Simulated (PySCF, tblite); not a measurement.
# C6H10NPS: geometry, infrared bands and NMR shifts

What infrared bands and NMR shifts should C6H10NPS (`Cc1pcc(N(C)C)s1`) show?

Programs: tblite 0.8.0 and PySCF 2.14.0, with density-fitted response routines of our own. Each step states its level of theory. These are calculated values for one molecule in the gas phase, unless marked as measured. Atoms count from 0, in the outputs and in this text.

## Step 1: The molecule as given

19 atoms, charge 0, multiplicity 1; geometry from: force field or distance geometry start.

Bonds of the start (Å): C0–C1 1.48, C1–P2 1.65, P2–C3 1.92, C3–C4 1.48, C4–N5 1.42, N5–C6 1.47, N5–C7 1.42, C4–S8 1.76, S8–C1 1.72, C0–H9 1.08, C0–H10 1.13, C0–H11 1.11, C3–H12 1.06, C6–H13 1.10, C6–H14 1.12, C6–H15 1.12, C7–H16 1.12, C7–H17 1.11, C7–H18 1.14.

## Step 2: Optimising the geometry with GFN2-xTB

The job: settings as JSON, then the geometry in Å.

```
{"job": {"kind": "relax", "xc": "GFN2-xTB", "basis": "xTB"}, "charge": 0, "multiplicity": 1}
C      3.847300     0.420800    -0.016100
C      2.488400    -0.151500    -0.170800
P      1.943800    -1.653100    -0.593400
C      0.030700    -1.848500    -0.628900
C     -0.349800    -0.487800    -0.196800
N     -1.648200     0.060300    -0.024000
C     -1.916900     1.329500    -0.715300
C     -2.685300    -0.490500     0.771700
S      0.982400     0.628100     0.103300
H      4.437800    -0.188200     0.656000
H      3.760700     1.490500     0.347500
H      4.376400     0.496800    -0.989000
H     -0.473300    -2.751700    -0.868000
H     -2.905800     1.315400    -1.195600
H     -1.089800     1.488100    -1.448000
H     -1.799900     2.128000     0.059800
H     -2.744500     0.094000     1.727300
H     -2.612100    -1.581700     0.977300
H     -3.651600    -0.289400     0.210700
```

The run is started by

```
$ OMP_NUM_THREADS=1 python probes_run.py task.json out
```

This one command runs all jobs of the session in turn.

The log of the run:

```text
step      E/eV     max force
  0    -721.53916    6.700
  1    -722.64622    2.433
  2    -723.03578    2.093
  3    -723.36597    1.334
  4    -723.49396    1.111
  5    -723.62403    0.761
  6    -723.69292    0.668
  7    -723.75255    0.838
  8    -723.80219    0.737
  9    -723.83979    0.397
 10    -723.85938    0.264
 11    -723.87084    0.273
 12    -723.88331    0.264
 13    -723.89738    0.301
 14    -723.91206    0.335
 15    -723.92528    0.325
 16    -723.93549    0.247
 17    -723.94384    0.220
 18    -723.95204    0.234
 19    -723.95979    0.219
 20    -723.96736    0.197
 21    -723.97445    0.242
 22    -723.98062    0.230
 23    -723.98611    0.239
 24    -723.99102    0.213
 25    -723.99539    0.161
 26    -723.99914    0.160
 27    -724.00194    0.176
 28    -724.00408    0.147
 29    -724.00613    0.096
 30    -724.00845    0.120
 31    -724.01134    0.187
 32    -724.01484    0.216
 33    -724.01825    0.151
 34    -724.02084    0.121
 35    -724.02298    0.115
 36    -724.02499    0.131
 37    -724.02697    0.132
 38    -724.02890    0.105
 39    -724.03080    0.087
 40    -724.03265    0.111
 41    -724.03452    0.120
 42    -724.03623    0.086
 43    -724.03763    0.107
 44    -724.03884    0.107
 45    -724.04003    0.105
 46    -724.04079    0.056
 47    -724.04120    0.052
 48    -724.04159    0.051
 49    -724.04211    0.073
 50    -724.04272    0.072
 51    -724.04335    0.063
 52    -724.04397    0.076
 53    -724.04475    0.073
 54    -724.04587    0.101
 55    -724.04731    0.111
 56    -724.04885    0.100
 57    -724.05039    0.107
 58    -724.05203    0.118
 59    -724.05393    0.118
 60    -724.05588    0.102
 61    -724.05744    0.095
 62    -724.05891    0.106
 63    -724.06074    0.175
 64    -724.06220    0.157
 65    -724.06458    0.107
 66    -724.06652    0.099
 67    -724.06817    0.094
 68    -724.07019    0.113
 69    -724.07195    0.088
 70    -724.07303    0.088
 71    -724.07385    0.081
 72    -724.07518    0.124
 73    -724.07714    0.159
 74    -724.07896    0.125
 75    -724.08033    0.059
 76    -724.08105    0.050
 77    -724.08135    0.043
 78    -724.08192    0.038
 79    -724.08222    0.040
 80    -724.08241    0.039
 81    -724.08263    0.037
 82    -724.08309    0.056
 83    -724.08394    0.077
 84    -724.08532    0.097
 85    -724.08680    0.098
 86    -724.08814    0.069
 87    -724.08908    0.055
 88    -724.08961    0.058
 89    -724.09021    0.057
 90    -724.09064    0.045
 91    -724.09090    0.032
 92    -724.09110    0.027
 93    -724.09133    0.033
 94    -724.09160    0.045
 95    -724.09186    0.050
 96    -724.09216    0.042
 97    -724.09245    0.034
 98    -724.09271    0.037
 99    -724.09291    0.037
100    -724.09312    0.034
101    -724.09337    0.029
102    -724.09364    0.033
103    -724.09380    0.024
104    -724.09391    0.022
105    -724.09400    0.020
106    -724.09412    0.026
107    -724.09426    0.037
108    -724.09439    0.029
109    -724.09447    0.025
110    -724.09454    0.023
111    -724.09463    0.023
112    -724.09474    0.028
113    -724.09484    0.027
114    -724.09491    0.024
115    -724.09498    0.024
116    -724.09508    0.023
117    -724.09518    0.025
118    -724.09524    0.011
119    -724.09525    0.008
```

The steps of the relaxation: (not every step is listed)

```tsv
step	energy from step 0 (eV)	largest force (eV/Å)
0	0.0000	6.6997
1	-1.1071	2.4329
2	-1.4966	2.0928
3	-1.8268	1.3341
4	-1.9548	1.1110
5	-2.0849	0.7608
6	-2.1538	0.6680
7	-2.2134	0.8381
8	-2.2630	0.7374
18	-2.4129	0.2341
28	-2.4649	0.1469
38	-2.4897	0.1050
48	-2.5024	0.0511
58	-2.5129	0.1183
68	-2.5310	0.1133
78	-2.5428	0.0384
88	-2.5504	0.0581
98	-2.5535	0.0368
108	-2.5552	0.0289
114	-2.5557	0.0239
115	-2.5558	0.0243
116	-2.5559	0.0227
117	-2.5560	0.0252
118	-2.5561	0.0106
119	-2.5561	0.0083
```

Close pairs (by a distance rule), those that changed most:

```tsv
bond	before (Å)	after (Å)	change (Å)
P2–C3	1.923	1.759	-0.164
C3–C4	1.477	1.364	-0.114
C1–P2	1.652	1.707	+0.055
C4–N5	1.420	1.374	-0.045
C7–H18	1.135	1.090	-0.045
C0–H10	1.133	1.091	-0.042
C7–H17	1.113	1.085	-0.027
N5–C7	1.418	1.446	+0.027
```

The end geometry stands in the next job.

## Step 3: Harmonic vibrations with GFN2-xTB

The job: settings as JSON, then the geometry in Å.

```
{"job": {"kind": "ir", "xc": "GFN2-xTB", "basis": "xTB"}, "charge": 0, "multiplicity": 1}
C      3.692516     0.351621    -0.186021
C      2.314313    -0.215494    -0.112116
P      1.928645    -1.850392     0.190807
C      0.191183    -1.596969     0.079841
C     -0.270019    -0.340388    -0.182359
N     -1.577324     0.041980    -0.366183
C     -1.845249     1.441297    -0.595418
C     -2.621647    -0.652590     0.352913
S      0.978529     0.869009    -0.350070
H      4.420595    -0.450707    -0.087636
H      3.861399     1.075786     0.612611
H      3.854650     0.860630    -1.136868
H     -0.471094    -2.439316     0.191800
H     -2.885327     1.554798    -0.897301
H     -1.207960     1.808623    -1.399630
H     -1.667209     2.054362     0.297686
H     -2.732994    -0.275391     1.377510
H     -2.408730    -1.716187     0.394484
H     -3.564080    -0.511422    -0.176348
```

The log of the run:

```text
mode    cm-1     km/mol
  1     -45.2      0.30
  2      79.3      3.13
  3     111.2      0.94
  4     115.1      0.32
  5     155.3      0.18
  6     187.2      6.04
  7     205.1      1.67
  8     275.6     10.50
  9     291.7      2.64
 10     340.7      0.28
 11     348.2      2.81
 12     411.8      0.99
 13     432.9      0.34
 14     497.1      5.38
 15     516.9     16.95
 16     624.6      3.35
 17     683.5      1.58
 18     715.2     13.61
 19     877.4      1.52
 20     898.9     10.63
 21     930.3      9.09
 22    1025.4      2.80
 23    1047.8      2.92
 24    1080.2     12.22
 25    1098.3     47.74
 26    1109.1     63.91
 27    1121.8     10.10
 28    1185.1      2.22
 29    1250.7      2.22
 30    1259.9     31.21
 31    1312.8     35.04
 32    1399.4      2.44
 33    1411.8      2.41
 34    1423.1      5.59
 35    1467.2      6.62
 36    1473.5      3.97
 37    1475.2      7.39
 38    1479.9      2.01
 39    1480.1      6.41
 40    1486.5     24.66
 41    1537.6    366.84
 42    2897.7     14.37
 43    2901.7     92.61
 44    2975.0     21.39
 45    2994.3     23.00
 46    3003.1     21.54
 47    3010.1     24.74
 48    3018.9     38.93
 49    3031.3      9.11
 50    3062.0     11.34
 51    3093.2     19.02
```

Which atoms move in the most intense modes:

```tsv
cm⁻¹	km/mol	atoms
1098	47.7	C1 18 %, H9 15 %, H14 10 %
1109	63.9	C1 21 %, C4 13 %, H9 13 %
1260	31.2	C1 33 %, N5 28 %
1313	35.0	N5 41 %, C4 14 %, C3 14 %
1538	366.8	C4 52 %, C3 22 %, N5 14 %
2902	92.6	H16 71 %, H15 21 %
3010	24.7	H14 88 %
3019	38.9	H13 92 %
```

## Step 4: Shielding tensors: PBE0/pcSseg-1

Settings changed since step 3:

```diff
@@ -1,2 +1,2 @@
-{"job": {"kind": "ir", "xc": "GFN2-xTB", "basis": "xTB"}, "charge": 0, "multiplicity": 1}
+{"job": {"kind": "nmr", "xc": "PBE0", "basis": "pcSseg-1"}, "charge": 0, "multiplicity": 1}
 C      3.692516     0.351621    -0.186021
```

With the program's defaults for keys left out, this is: GIAO PBE0/pcSseg-1 NMR shielding, non-relativistic, gas phase.

The log of the run:

```text
coarse grid: 17032 points
cycle   1  E = -1028.1461814691  dE =  1.412e+00  |g| = 4.230e-01  |ddm| = 4.263e+00
cycle   2  E = -1028.1104766032  dE =  3.570e-02  |g| = 5.622e-01  |ddm| = 9.605e-01
cycle   3  E = -1028.1898224957  dE = -7.935e-02  |g| = 1.237e-01  |ddm| = 6.450e-01
cycle   4  E = -1028.1934136937  dE = -3.591e-03  |g| = 4.117e-02  |ddm| = 1.652e-01
cycle   5  E = -1028.1937674534  dE = -3.538e-04  |g| = 1.830e-02  |ddm| = 6.337e-02
cycle   6  E = -1028.1938517362  dE = -8.428e-05  |g| = 6.315e-03  |ddm| = 2.696e-02
cycle   7  E = -1028.1938620782  dE = -1.034e-05  |g| = 2.414e-03  |ddm| = 8.943e-03
cycle   8  E = -1028.1938634601  dE = -1.382e-06  |g| = 3.870e-04  |ddm| = 2.401e-03
final grid: 155632 points
cycle   9  E = -1028.2490695912  dE = -3.444e-05  |g| = 1.062e-02  |ddm| = 3.405e-02
cycle  10  E = -1028.2490449717  dE =  2.462e-05  |g| = 1.437e-02  |ddm| = 2.390e-02
cycle  11  E = -1028.2490976707  dE = -5.270e-05  |g| = 1.973e-03  |ddm| = 1.578e-02
cycle  12  E = -1028.2490986296  dE = -9.589e-07  |g| = 4.833e-04  |ddm| = 2.402e-03
cycle  13  E = -1028.2490986884  dE = -5.882e-08  |g| = 2.082e-04  |ddm| = 7.769e-04
cycle  14  E = -1028.2490986994  dE = -1.094e-08  |g| = 4.622e-05  |ddm| = 2.294e-04
cycle  15  E = -1028.2490986997  dE = -3.929e-10  |g| = 2.356e-05  |ddm| = 7.145e-05
converged SCF energy = -1028.2490986997

GIAO shielding tensors (ppm)
atom      isotropic    diamagn.    paramagn.     s11        s22        s33       span
  0 C      165.788     242.229     -76.442    147.655    162.560    187.147     39.492
  1 C       11.450     271.655    -260.205   -131.466     36.873    128.942    260.408
  2 P       86.839     969.456    -882.616   -156.501    107.825    309.194    465.694
  3 C       69.974     260.710    -190.736      3.162     61.241    145.519    142.357
  4 C       13.725     260.553    -246.828    -54.012     20.404     74.784    128.797
  5 N      189.162     330.303    -141.142    130.235    192.358    244.893    114.658
  6 C      142.568     248.791    -106.222    115.623    128.036    184.045     68.422
  7 C      143.800     245.778    -101.977    119.979    127.200    184.222     64.243
  8 S      214.200    1061.568    -847.368     77.720    262.530    302.351    224.631
  9 H       28.806      27.284       1.521     23.852     28.135     34.430     10.577
 10 H       28.856      27.556       1.300     23.838     27.135     35.596     11.758
 11 H       28.938      27.472       1.466     23.733     27.474     35.607     11.874
 12 H       25.414      33.830      -8.416     21.001     26.033     29.208      8.207
 13 H       28.906      30.039      -1.133     23.765     27.415     35.537     11.772
 14 H       28.493      31.363      -2.870     23.351     28.137     33.991     10.640
 15 H       28.962      31.272      -2.309     25.351     26.830     34.707      9.356
 16 H       28.973      30.036      -1.063     25.110     26.203     35.606     10.496
 17 H       28.084      30.932      -2.848     21.887     28.444     33.922     12.035
 18 H       28.978      29.262      -0.283     24.406     26.794     35.735     11.330
```

It took 56 s on 1 thread of Arm Neoverse V2, shared host; peak memory 1.1 GiB.

The references, computed at this level on geometries of the same kind, shield at (ppm): ¹H TMS 31.72, ¹³C TMS 186.9, ¹⁵N NH3 267.7, ³¹P H3PO4 318.4, ³³S CS2 504. Their shielding less the atom's gives the shift. The references are single molecules in the gas phase, so shifts against H2O, NH3 or PH3 are not on the usual liquid scales. Atoms listed in one row are averaged.

```tsv
atoms	environment	σ (ppm)	δ (ppm)	δ scaled to CDCl3
C1	substituted aromatic carbon next to the ring sulfur	11.4	175.5	164.9
C4	aromatic carbon bearing nitrogen	13.7	173.2	162.7
C3	aromatic CH	70.0	117.0	112.2
C6, C7	methyl carbon bonded to N	143.2	43.7	40.8
C0	methyl carbon on an aromatic ring	165.8	21.1	18.7
H12	hydrogen on an aromatic CH	25.41	6.30	6.05
H13, H14, H15, H16, H17, H18	hydrogen on a methyl carbon bonded to N	28.73	2.98	2.92
H9, H10, H11	hydrogen on a methyl carbon on an aromatic ring	28.87	2.85	2.79
P2	phosphorus bonded to 2 C, in a 5-membered ring	86.8	231.5	–
N5	aniline-type nitrogen	189.2	78.6	–
S8	aromatic ring sulfur	214	290	–
```

The scaled column applies a straight-line fit of computed shieldings to shifts measured in CDCl3, with any fitted terms for Cl, Br or S neighbours (root-mean-square error 0.16 ppm for H, 1.9 ppm for C).

Charges from the same density, by scheme (e):

```tsv
atoms	Mulliken	IAO	Hirshfeld	ESP fit
C0	-0.13	-0.42	-0.13	-0.52
C1	-0.72	-0.40	-0.09	0.14
P2	0.48	0.33	0.03	-0.17
C3	-0.41	-0.48	-0.18	-0.24
C4	0.11	-0.02	0.03	-0.02
N5	-0.67	-0.18	-0.06	-0.04
C6, C7	-0.08	-0.31	-0.07	-0.33
S8	0.25	0.29	0.10	-0.03
```

Mayer bond orders: C0–C1 1.04, C1–P2 1.48, P2–C3 1.14, C3–C4 1.55, C4–N5 1.02, N5–C6 0.97, N5–C7 0.96, C4–S8 1.11, S8–C1 1.09.

Ring of atoms C1, P2, C3, C4, S8: NICS(0) -9.8, NICS(1) -9.2, NICS(1)zz -18.6 ppm.

Orbitals, density, ELF and potential are computed afterwards from the orbital file.

Frontier orbitals at PBE0/pcSseg-1, with the share of their density that lies nearest to each atom:

```tsv
orbital	energy (eV)	lies on
HOMO	-5.50	N5 24 %; C1 23 %; C3 13 %
LUMO	-0.78	P2 35 %; C1 29 %; S8 14 %
```

ELF in a plane through or near 13 of the atoms.

Ten even steps from '0' (0.00) to '9' (1.00):
```
0000000000000000000000000000
0000000000000000000000000000
0000000000000000000000000000
0000000000000000000000000000
0000000000132003411341000000
0000000000477106745996000000
0000046400799606728998000000
0000178700633612468994000000
0000168632656631683100000000
0002570284855957424289800000
0008998677533497657699910000
0009997158812874242399910000
0003870043167543069844300000
0000000362448257179940000000
0000002895255799529950000000
0000004899851599606710000000
0000001699820058200000000000
0000000035300000000000000000
0000000000000000000000000000
0000000000000000000000000000
```
The map spans 14.0 Å across and 10.1 Å up, centred on the molecule. Atoms in the plane (x, y in Å): C0 (-3.7, 0.3), C1 (-2.3, -0.2), P2 (-1.9, -1.9), C3 (-0.2, -1.6), C4 (0.3, -0.3), N5 (1.6, 0.1), C6 (1.8, 1.5), S8 (-1.0, 0.9), H9 (-4.4, -0.5), H12 (0.5, -2.4), H13 (2.9, 1.7), H17 (2.4, -1.8), H18 (3.6, -0.4).

log10 of the density (e/Å³) in the same plane.

Ten even steps from ' ' (-4.0) to '@' (2.1):
```
                                                        
                                                        
                              ........                  
                    ..::::..::::--::::::....            
          ........::----------==========--::..          
      ....::--::::--==========++++++++++==--..          
      ::--======--==++****++==++**##****++==::          
    ..::--++++++====++******++++**@@****++==::          
    ..--==******++++**%%@@**++++******++==--::..        
    ::--++**##******************####**++++++--::..      
  ..::==++********%%**++++**@@######********==::..      
    ::--++**++++******++++**##**++****##****==::..      
    ..::--======++**##****%%**++==++****++==--..        
      ..::----==++##@@****%%**++==++****==--::..        
        ..::--==++**##**++******++==++==--::..          
          ::--==++++++++==++++++==------::..            
          ..::--========----==----::......              
            ..::------::::::::::..                      
              ....::::....                              
                                                        
```
The map spans 14.0 Å across and 10.1 Å up, centred on the molecule. Atoms in the plane (x, y in Å): C0 (-3.7, 0.3), C1 (-2.3, -0.2), P2 (-1.9, -1.9), C3 (-0.2, -1.6), C4 (0.3, -0.3), N5 (1.6, 0.1), C6 (1.8, 1.5), S8 (-1.0, 0.9), H9 (-4.4, -0.5), H12 (0.5, -2.4), H13 (2.9, 1.7), H17 (2.4, -1.8), H18 (3.6, -0.4).

On the surface of density 0.002 e/bohr³ the electrostatic potential runs from -0.91 V near C3 to 1.07 V near H13.

## Step 5: What came out

| quantity | value |
| --- | --- |
| strongest single infrared mode (GFN2-xTB) | 1538 cm⁻¹, 367 km/mol |
| zero-point energy (GFN2-xTB) | 92.7 kcal/mol |
| ¹³C shifts against TMS (PBE0/pcSseg-1) | 175.5, 173.2, 117.0, 43.7, 21.1 ppm |
| ¹H shifts against TMS (PBE0/pcSseg-1) | 6.30, 2.98, 2.85 ppm |
| ³¹P shifts against H3PO4 (PBE0/pcSseg-1) | 231.5 ppm |
| ¹⁵N shifts against NH3 (PBE0/pcSseg-1) | 78.6 ppm |
| ³³S shifts against CS2 (PBE0/pcSseg-1) | 290 ppm |
| surface potential, least and greatest | -0.91 V and 1.07 V |

In words: Over 119 steps the energy fell by 2.556 eV; of the bonded pairs, P2–C3 changed most, 1.923 to 1.759 Å. The lowest mode is imaginary (45i cm⁻¹), so the xTB geometry is not a minimum. The strongest single mode, at 1538 cm⁻¹, moves mainly C4. GFN2-xTB is a fitted tight-binding method: band positions and strengths are rough. Its intensities can rank the bands wrongly. At PBE0/pcSseg-1: Shielding is most anisotropic at P2 (span 466 ppm, paramagnetic term -883 ppm). NICS(1)zz of -19 ppm above the planar ring from C1 marks a diatropic (aromatic) ring current. At PBE0/pcSseg-1, counted by nearest atom on the grid, the HOMO lies on N5 24 %; C1 23 %, the LUMO on P2 35 %; C1 29 %.
